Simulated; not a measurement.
# Ca2Si3: one candidate structure, part 3 of 3

Where does Ca2Si3 go from the start given, A-type sesquioxide type (P-3m1, No. 164)?

DFT PBE, scalar-relativistic, plane waves, PAW. The steps go on from the part before.

## 4. Relaxing cell and atoms

Input file input.yaml:

```yaml
crystal:
  lattice:
    - [4.7730492039, 0.0, 0.0]
    - [-2.3865246019, 4.1335818641, 0.0]
    - [0.0, 0.0, 6.0938506352]
  atoms:
    - { symbol: Ca, position: [0.3333333333, 0.6666666667, 0.1690406427] }
    - { symbol: Ca, position: [0.6666666667, 0.3333333333, 0.8309593573] }
    - { symbol: Si, position: [0.0, 0.0, 0.0] }
    - { symbol: Si, position: [0.3333333333, 0.6666666667, 0.6370271104] }
    - { symbol: Si, position: [0.6666666667, 0.3333333333, 0.3629728896] }
basis:
  ecutwfc: 420
kpoints:
  mp_grid: { grid: [12, 12, 6] }
hamiltonian:
  xc: pbe
scf:
  occupations: { method: gaussian, width: 0.1 }
output:
  forces: true
  stress: true
  eigenvalues: true
relax:
  adjacent_minimum: "off"
  f_tol: 0.01
  max_steps: 80
  cell: { stress_tol: 0.05 }
```

The run is started by

```
> dft run input.yaml --threads 1 --pin off --max-ram 2560MiB --backend cpu --events-out ev --progress --plain --runs-dir out
```

Standard output:

```text
Warning: RAYON_NUM_THREADS=1 ignored (pool sized by the plan → 1); use --threads N
Engine: dft, aarch64-unknown-linux-gnu
Pseudopotentials: kind: paw
Pseudopotential: Ca, paw, valence charge 10, recommended cutoff 420 eV (normal), Ca.paw
Pseudopotential: Si, paw, valence charge 4, recommended cutoff 420 eV (normal), Si.paw
Functional definition: PBE
  parameter kappa = 0.804
  parameter beta = 0.06672455060314922
  exchange = pbe_x(kappa = kappa, mu = beta*pi^2/3)
  correlation = pbe_c(beta = beta)
Crystal: 5 atoms, lattice volume = 120.230 Å³
Basis set: ecut = 420 eV, 2331 PW (Γ), exchange–correlation on 64×64×90 points (8 copies of the dense FFT grid, shifted against one another)
Bands: 21, of which v1, the nominal top of the filled ones, is band 16 counted from 1 (15 counted from 0)
Symmetry: 12 space group operations
Space group: P-3m1 (ITA 164), of the structure as read, at distance tolerance 4.9e-5 Å
k-points: 100 of 864
Non-local potential: Ca, projectors of the file, l = 0: 3, l = 1: 2, l = 2: 2
Non-local potential: Si, projectors of the file, l = 0: 2, l = 1: 2, l = 2: 2
PAW form: soft (Blöchl's): semilocal exchange-correlation on the pseudo side does not see the compensation charge
PAW one-centre angular grid: Ca, 110 points (default); XC on 64 Gauss nodes
PAW one-centre angular grid: Si, 110 points (default); XC on 64 Gauss nodes
Initial density: superposition of atomic densities (neutral atoms: chi_scale 0, normalization atom), corrected by the library's trained network
Initial wavefunctions: pseudopotential atomic-orbital guess
Functional: x = pbe(κ = 0.804, μ = 0.2195149727645171), c = pbe(β = 0.06672455060314922)
SCF iter   1: F=—  HF=-5540.150645 eV  |F-HF|=—  |Δ(HF+E_count)|=         —  Δρ=1.14e-3  dr2=3.13e-3  ethr=1.77e-3  ⟨swp⟩=7.4  Hψ=11677  notcnv=0
preconditioner: auto → Kerker (q_TF=auto, 2.188 Å⁻¹)  [metal: Δε(μ)=0.008 eV  Ē_g=5.286 eV  σ=0.100 eV  W_gap=0.05  n_scr=22 (ndim 8)  ℏωp=13.5 eV  f_vac=0.005  D(μ)=2.26/eV (n_scr^D=20)]
SCF iter   2: F=—  HF=-5540.151235 eV  |F-HF|=—  |Δ(HF+E_count)|=   5.90e-4  Δρ=5.91e-4  dr2=8.11e-4  ethr=9.78e-6  ⟨swp⟩=2.8  Hψ=4671  notcnv=0
SCF iter   3: F=—  HF=-5540.151470 eV  |F-HF|=—  |Δ(HF+E_count)|=   2.35e-4  Δρ=1.70e-4  dr2=7.21e-5  ethr=2.54e-6  ⟨swp⟩=2.0  Hψ=2578  notcnv=0
SCF iter   4: F=—  HF=-5540.151526 eV  |F-HF|=—  |Δ(HF+E_count)|=   5.62e-5  Δρ=5.77e-5  dr2=9.48e-6  ethr=2.25e-7  ⟨swp⟩=2.0  Hψ=2841  notcnv=0
SCF iter   5: F=—  HF=-5540.151537 eV  |F-HF|=—  |Δ(HF+E_count)|=   1.09e-5  Δρ=2.29e-5  dr2=1.85e-6  ethr=2.96e-8  ⟨swp⟩=2.0  Hψ=2836  notcnv=0
SCF iter   6: F=—  HF=-5540.151539 eV  |F-HF|=—  |Δ(HF+E_count)|=   1.40e-6  Δρ=8.47e-6  dr2=2.23e-7  ethr=5.78e-9  ⟨swp⟩=2.0  Hψ=2885  notcnv=0
SCF iter   7: F=-5540.151539 eV  HF=-5540.151539 eV  |F-HF|=3.72e-9  |Δ(HF+E_count)|=   3.11e-8  Δρ=3.04e-6  dr2=1.43e-8  ethr=3.13e-10  ⟨swp⟩=5.9  Hψ=8927  notcnv=0
SCF 1 converged in 7 iterations: F = -5540.151539 eV  dr2 = 1.43e-8
relax step   1: F+E_penalty+E_count = -5540.15153863 eV  Δ(F+E_penalty+E_count) = +0.000e0 eV  max|allowed force component| = 1.657e-2 eV/Å  Δτ_max = 0.0000 Å  P = +0.012 GPa  Ω = 120.230 Å³  (7 SCF iters, dr2 threshold 1.00e-7 eV, accepted)
Crystal: 5 atoms, lattice volume = 120.305 Å³
Initial density: handed on by an earlier stage of this run
Initial wavefunctions: those handed on with the density
iter 1 solved again at ethr=1.31e-6 eV; its pass at ethr=3.10e-3 eV (dr2=4.21e-4 eV) is discarded
SCF iter   1: F=—  HF=-5540.151829 eV  |F-HF|=—  |Δ(HF+E_count)|=         —  Δρ=3.08e-4  dr2=4.64e-4  ethr=1.31e-6  ⟨swp⟩=2.7  Hψ=12351  notcnv=0
preconditioner: auto → Kerker (q_TF=auto, 2.188 Å⁻¹)  [metal: Δε(μ)=0.003 eV  Ē_g=5.282 eV  σ=0.100 eV  W_gap=0.02  n_scr=22 (ndim 8)  ℏωp=13.5 eV  f_vac=0.002  D(μ)=2.27/eV (n_scr^D=20)]
SCF iter   2: F=—  HF=-5540.151762 eV  |F-HF|=—  |Δ(HF+E_count)|=   6.67e-5  Δρ=1.48e-4  dr2=9.49e-5  ethr=1.31e-6  ⟨swp⟩=1.2  Hψ=2122  notcnv=0
SCF iter   3: F=—  HF=-5540.151744 eV  |F-HF|=—  |Δ(HF+E_count)|=   1.78e-5  Δρ=3.86e-5  dr2=7.48e-6  ethr=2.96e-7  ⟨swp⟩=1.3  Hψ=2133  notcnv=0
SCF iter   4: F=—  HF=-5540.151742 eV  |F-HF|=—  |Δ(HF+E_count)|=   1.96e-6  Δρ=1.35e-5  dr2=3.30e-7  ethr=2.34e-8  ⟨swp⟩=2.8  Hψ=3370  notcnv=0
SCF iter   5: F=-5540.151742 eV  HF=-5540.151742 eV  |F-HF|=7.03e-9  |Δ(HF+E_count)|=   4.78e-8  Δρ=4.25e-6  dr2=3.80e-8  ethr=3.21e-10  ⟨swp⟩=5.2  Hψ=9454  notcnv=0
SCF 2 converged in 5 iterations: F = -5540.151742 eV  dr2 = 3.80e-8
relax step   2: F+E_penalty+E_count = -5540.15174197 eV  Δ(F+E_penalty+E_count) = -2.033e-4 eV  max|allowed force component| = 2.631e-2 eV/Å  Δτ_max = 0.0018 Å  P = -0.015 GPa  Ω = 120.305 Å³  energy of the carried Pulay correction = -5.384e-6 eV  (5 SCF iters, dr2 threshold 1.03e-7 eV, accepted)
Crystal: 5 atoms, lattice volume = 120.273 Å³
iter 1 solved again at ethr=2.63e-8 eV; its pass at ethr=3.10e-3 eV (dr2=8.42e-6 eV) is discarded
SCF iter   1: F=—  HF=-5540.151850 eV  |F-HF|=—  |Δ(HF+E_count)|=         —  Δρ=6.23e-5  dr2=9.40e-6  ethr=2.63e-8  ⟨swp⟩=2.7  Hψ=12323  notcnv=0
preconditioner: auto → Kerker (q_TF=auto, 2.188 Å⁻¹)  [metal: Δε(μ)=0.000 eV  Ē_g=5.282 eV  σ=0.100 eV  W_gap=0.00  n_scr=22 (ndim 8)  ℏωp=13.5 eV  f_vac=0.002  D(μ)=2.27/eV (n_scr^D=20)]
SCF iter   2: F=—  HF=-5540.151855 eV  |F-HF|=—  |Δ(HF+E_count)|=   5.18e-6  Δρ=3.92e-5  dr2=3.81e-6  ethr=2.63e-8  ⟨swp⟩=1.1  Hψ=2157  notcnv=0
SCF iter   3: F=—  HF=-5540.151854 eV  |F-HF|=—  |Δ(HF+E_count)|=   7.10e-7  Δρ=6.21e-6  dr2=8.72e-8  ethr=1.19e-8  ⟨swp⟩=2.0  Hψ=2759  notcnv=0
SCF iter   4: F=-5540.151854 eV  HF=-5540.151854 eV  |F-HF|=9.27e-10  |Δ(HF+E_count)|=   3.86e-9  Δρ=1.69e-6  dr2=4.39e-9  ethr=1.35e-10  ⟨swp⟩=4.5  Hψ=7909  notcnv=0
SCF 3 converged in 4 iterations: F = -5540.151854 eV  dr2 = 4.39e-9
relax step   3: F+E_penalty+E_count = -5540.15185431 eV  Δ(F+E_penalty+E_count) = -1.123e-4 eV  max|allowed force component| = 9.225e-3 eV/Å  Δτ_max = 0.0028 Å  P = -0.006 GPa  Ω = 120.273 Å³  energy of the carried Pulay correction = -3.060e-6 eV  (4 SCF iters, dr2 threshold 4.32e-8 eV, accepted)
Initial wavefunctions: pseudopotential atomic-orbital guess (no wavefunctions were taken with the density)
iter 1 solved again at ethr=2.52e-7 eV; its pass at ethr=3.10e-3 eV (dr2=8.06e-5 eV) is discarded
SCF iter   1: F=—  HF=-5540.151848 eV  |F-HF|=—  |Δ(HF+E_count)|=         —  Δρ=2.52e-6  dr2=6.28e-9  ethr=2.52e-7  ⟨swp⟩=3.1  Hψ=17683  notcnv=0
eigensolver tolerance schedule: the retry pair's looser diagonalisation over-reported the residual by 12827.18 of it (diagonalisation noise at an unbounded share of the residual, at the tolerance the schedule requests for it); recorded, not acted on — ethr = c·dr2/N_el stays at c = 1.0e-1
preconditioner: auto → Kerker (q_TF=auto, 2.188 Å⁻¹)  [metal: Δε(μ)=0.000 eV  Ē_g=5.281 eV  σ=0.100 eV  W_gap=0.00  n_scr=22 (ndim 8)  ℏωp=13.5 eV  f_vac=0.002  D(μ)=2.27/eV (n_scr^D=20)]
SCF iter   2: F=—  HF=-5540.151855 eV  |F-HF|=—  |Δ(HF+E_count)|=   6.67e-6  Δρ=1.46e-6  dr2=2.30e-9  ethr=1.96e-11  ⟨swp⟩=3.1  Hψ=4894  notcnv=0
SCF iter   3: F=—  HF=-5540.151855 eV  |F-HF|=—  |Δ(HF+E_count)|=   2.22e-9  Δρ=5.32e-7  dr2=5.92e-10  ethr=7.18e-12  ⟨swp⟩=2.4  Hψ=2798  notcnv=0
SCF iter   4: F=—  HF=-5540.151855 eV  |F-HF|=—  |Δ(HF+E_count)|=  2.44e-10  Δρ=2.27e-7  dr2=5.58e-11  ethr=1.85e-12  ⟨swp⟩=2.2  Hψ=3065  notcnv=0
SCF iter   5: F=-5540.151855 eV  HF=-5540.151855 eV  |F-HF|=0.00e0  |Δ(HF+E_count)|=  3.64e-11  Δρ=8.50e-8  dr2=8.84e-12  ethr=1.00e-12  ⟨swp⟩=4.9  Hψ=8067  notcnv=0
SCF 4 converged in 5 iterations: F = -5540.151855 eV  dr2 = 8.84e-12
relax step   4: F+E_penalty+E_count = -5540.15185516 eV  Δ(F+E_penalty+E_count) = -8.507e-7 eV  max|allowed force component| = 9.229e-3 eV/Å  Δτ_max = 0.0000 Å  P = -0.006 GPa  Ω = 120.273 Å³  stress off target by 1.35e-2 GPa  SCF on the basis re-selected at this cell (its energy is not comparable with the rows above)  (5 SCF iters)
basis re-selected at this cell: Δ(F+E_penalty+E_count) = -8.507e-7 eV, ΔP = +0.000 GPa vs the last step (what re-selecting the basis moved, of the pressure what is left beyond the Pulay correction that the steps carried, after the strain that the cell walked since its last selection, with what the two solves' SCF thresholds leave and, on support functions, any second-order correction that the steps lacked; it is no measure of the basis error at this ecutwfc). This SCF's stress stands 1.35e-2 GPa from its target on what of the cell is left free (relax.cell.stress_tol is 5.00e-2 GPa) and its largest allowed force component is 9.23e-3 eV/Å (relax.f_tol is 1.00e-2 eV/Å): within both
SCF converged after 5 iterations
Free energy (F): -5540.151855 eV
Harris-Foulkes:  -5540.151855 eV  (|F-HF|=0.00e0)
Internal energy: -5540.140517 eV  (E = F + TS)
E sigma→0 (E₀):  -5540.146186 eV
Entropy (-TS):   -0.011338 eV (-2.268 meV/atom)
Fermi energy:    6.382026 eV
--- Per-component energies (eV) ---
  E_band       = -269.389401
  E_kinetic    = 671.683347
  E_local      = -1776.316271  (includes V_loc(G=0)·N_el)
  E_nonlocal   = 205.346673
  E_hartree    = 622.166908
  E_xc         = -437.898246
  E_vxc        = -479.595268  (∫ρ·V_xc dr)
  E_paw        = -3253.251021  (= ΣΔE_a)
  E_vpaw       = -134.841743  (= ΣTr[D̂ρ^β])
  E_aug_tail   = 0.000009  (compensation charges beyond the density's cutoff)
  E_ewald      = -1571.871916
  E_smearing   = -0.011338  (= −TS)
  E_closure    = -0.000000  (closes the sum)
  Σ components = -5540.151855   (vs F -5540.151855, Δ=0.00e0)
--- Forces (eV/Å), atoms counted from 1 ---
  atom   1  Ca    -0.00000000     0.00000000     0.00022603
  atom   2  Ca     0.00000000    -0.00000000    -0.00022603
  atom   3  Si    -0.00000000    -0.00000000     0.00000000
  atom   4  Si     0.00000000    -0.00000000     0.00922868
  atom   5  Si    -0.00000000     0.00000000    -0.00922868
  max |Σ_I F_I| component: 1.73e-18 eV/Å
--- Stress (GPa, compression-positive) ---
       -0.002003      -0.000000      -0.000000
       -0.000000      -0.002003       0.000000
       -0.000000       0.000000      -0.013548
  P = ⅓ Tr σ = -0.0059 GPa (-0.059 kbar)
--- Band table (eV; the first three rows and the last of 100) ---
  k-point 0: bands = ["-33.8377", "-33.7983", "-14.9976", "-14.9600", "-14.9600", "-14.8614", "-14.8579", "-14.8579", "-2.5630", "0.1854", "0.4697", "4.8440", "4.8440", "5.4567", "5.4567", "6.0170", "6.2542", "8.2256", "8.2256", "8.6906", "8.7991"]
  k-point 1: bands = ["-33.8376", "-33.7985", "-14.9944", "-14.9595", "-14.9595", "-14.8659", "-14.8584", "-14.8584", "-2.4578", "-0.4001", "1.0735", "4.7217", "4.7217", "5.5775", "5.6665", "5.6665", "6.3332", "7.7642", "7.7642", "8.4707", "9.2439"]
  k-point 2: bands = ["-33.8373", "-33.7987", "-14.9871", "-14.9584", "-14.9584", "-14.8758", "-14.8594", "-14.8594", "-2.1550", "-1.0657", "1.7642", "4.5657", "4.5657", "4.7762", "6.0834", "6.0834", "6.4989", "7.1598", "7.1598", "7.9372", "9.6172"]
  k-point 99: bands = ["-33.8171", "-33.8171", "-15.0171", "-15.0171", "-15.0105", "-14.8444", "-14.8370", "-14.8370", "-0.3690", "-0.3690", "-0.3251", "3.2938", "3.2938", "3.4853", "6.4430", "6.4430", "7.1771", "7.9960", "7.9960", "8.0004", "9.2105"]
--- Relaxed structure (3 steps of the walk, 3 accepted, 1 SCFs on fresh bases) ---
  F+E_penalty+E_count = -5540.15185516 eV   max|allowed force component| = 9.229e-3 eV/Å   (the final SCF, on the basis selected at the relaxed cell)
  cell:  # Å, volume = 120.2725 Å³
    - [4.779491479539548, -2.890639229091117e-11, 1.3968815263632682e-33]
    - [-2.38974573974474, 4.139161038466974, -1.1285687233183782e-33]
    - [1.7834275351162276e-33, -6.341075680413254e-34, 6.079562818522616]
  atoms:
    - { symbol: Ca, position: [0.3333333333333332, 0.6666666666666665, 0.16924746208637767] }
    - { symbol: Ca, position: [0.6666666666666665, 0.33333333333333326, 0.8307525379136222] }
    - { symbol: Si, position: [-1.9489608976250353e-35, -3.4944208335091683e-35, 7.116696731769639e-21] }
    - { symbol: Si, position: [0.3333333333333332, 0.6666666666666665, 0.6373162502027815] }
    - { symbol: Si, position: [0.6666666666666665, 0.33333333333333326, 0.36268374979721857] }
```

Run time: 71 s. Hardware: 1 thread of Arm Neoverse V1, shared host; peak memory 0.48 GiB.

Relaxation path:

```
step  E - E(step 1) (eV/cell)  largest force component (eV/Å)  pressure (GPa)  volume (Å³)
   1                   0.0000                          0.0166            0.01       120.23
   2                  -0.0002                          0.0263           -0.01       120.30
   3                  -0.0003                          0.0092           -0.01       120.27
   4                  -0.0003                          0.0092           -0.01       120.27
```

Step 1 is the start. Step 4 repeats the geometry before it on a plane-wave basis chosen anew for that cell, so its energy need not be comparable with the rows above.

|  | before | after | change |
| --- | --- | --- | --- |
| a (Å) | 4.773 | 4.779 | +0.1 % |
| b (Å) | 4.773 | 4.779 | +0.1 % |
| c (Å) | 6.094 | 6.080 | -0.2 % |
| volume (Å³/atom) | 24.05 | 24.05 | 0.0 % |
| shortest distance (Å) | 2.852 | 2.846 | -0.2 % |
| space group (0.01 Å) | P-3m1 | P-3m1 | same |

The run keeps the 12 symmetry operations of the start, so it could not have lowered the symmetry.

## 5. Variant: mp_grid.grid [4, 4, 2], n_extra_bands 1

Input file input.yaml:

```yaml
crystal:
  lattice:
    - [4.7794914795, 0.0, 0.0]
    - [-2.3897457397, 4.1391610385, 0.0]
    - [0.0, 0.0, 6.0795628185]
  atoms:
    - { symbol: Ca, position: [0.3333333333, 0.6666666667, 0.1692474621] }
    - { symbol: Ca, position: [0.6666666667, 0.3333333333, 0.8307525379] }
    - { symbol: Si, position: [0.0, 0.0, 0.0] }
    - { symbol: Si, position: [0.3333333333, 0.6666666667, 0.6373162502] }
    - { symbol: Si, position: [0.6666666667, 0.3333333333, 0.3626837498] }
basis:
  ecutwfc: 420
kpoints:
  mp_grid: { grid: [4, 4, 2] }
hamiltonian:
  xc: pbe
scf:
  occupations: { method: gaussian, width: 0.1 }
  n_extra_bands: 1
output:
  forces: true
  eigenvalues: true
  stress: true
```

The run is started by

```
> dft run input.yaml --threads 1 --pin off --max-ram 2560MiB --backend cpu --events-out ev --progress --plain --runs-dir out
```

Standard output, shortened:

```text
Warning: RAYON_NUM_THREADS=1 ignored (pool sized by the plan → 1); use --threads N
scf.n_extra_bands = 1 over 16 filled bands (N_el = 32.0): the run solves 17 bands
[...]
[... 4 set-up lines as earlier in the session ...]
[...]
Crystal: 5 atoms, lattice volume = 120.273 Å³
[...]
  atom   5  Si     0.00000000    -0.00000000     0.00610336
[...]
--- Stress (GPa, compression-positive) ---
       -0.186223      -0.000000      -0.000000
        0.000000      -0.186223      -0.000000
       -0.000000      -0.000000       0.044857
  P = ⅓ Tr σ = -0.1092 GPa (-1.092 kbar)
--- Band table (eV; the first three rows and the last of 8) ---
  k-point 0: bands = ["-33.8413", "-33.8020", "-15.0025", "-14.9625", "-14.9625", "-14.8665", "-14.8603", "-14.8603", "-2.5616", "0.1931", "0.4683", "4.8513", "4.8513", "5.4556", "5.4556", "6.0150", "6.2508"]
[...]
```

Run time: 1.8 s. Hardware: 1 thread of Arm Neoverse V1, shared host; peak memory 0.31 GiB.

| run | ending | energy change | pressure (GPa) | gap (eV) | force (eV/Å) | cycles | time |
| --- | --- | --- | --- | --- | --- | --- | --- |
| step 4 | converged | 0 | 0.0 | 0.00 | 0.01 | - | 71 s |
| variant | converged | -34.9 meV/atom | -0.1 | 0.00 | 0.02 | 6 | 1.8 s |

Changing the k-point mesh and band count moves the energy by -34.9 meV/atom. Sampling errors of the energy have no fixed sign. Of the settings changed, the mesh is the one that moves energies this far. The variant is not converged in its settings.

## 6. Results

This closing draws on all 3 parts. Changes of volume or cell count from the first structure of part 1.

Formation energies count from the elements, computed with the same settings in runs not shown here.

| quantity | value |
| --- | --- |
| cell | a = 4.779 Å, b = 4.779 Å, c = 6.080 Å, α = 90.00°, β = 90.00°, γ = 120.00° |
| space group | P-3m1 (No. 164) |
| volume | 24.05 Å³/atom |
| gap on the mesh | none (metal) |
| formation energy from the elements | +0.201 eV/atom |

**Reading.** The space group stayed P-3m1, and from the first guess the volume went from 19.77 to 24.05 Å³/atom. The formation energy of +0.20 eV/atom is positive, so the elements lie lower than this structure; another structure of the compound can lie lower.
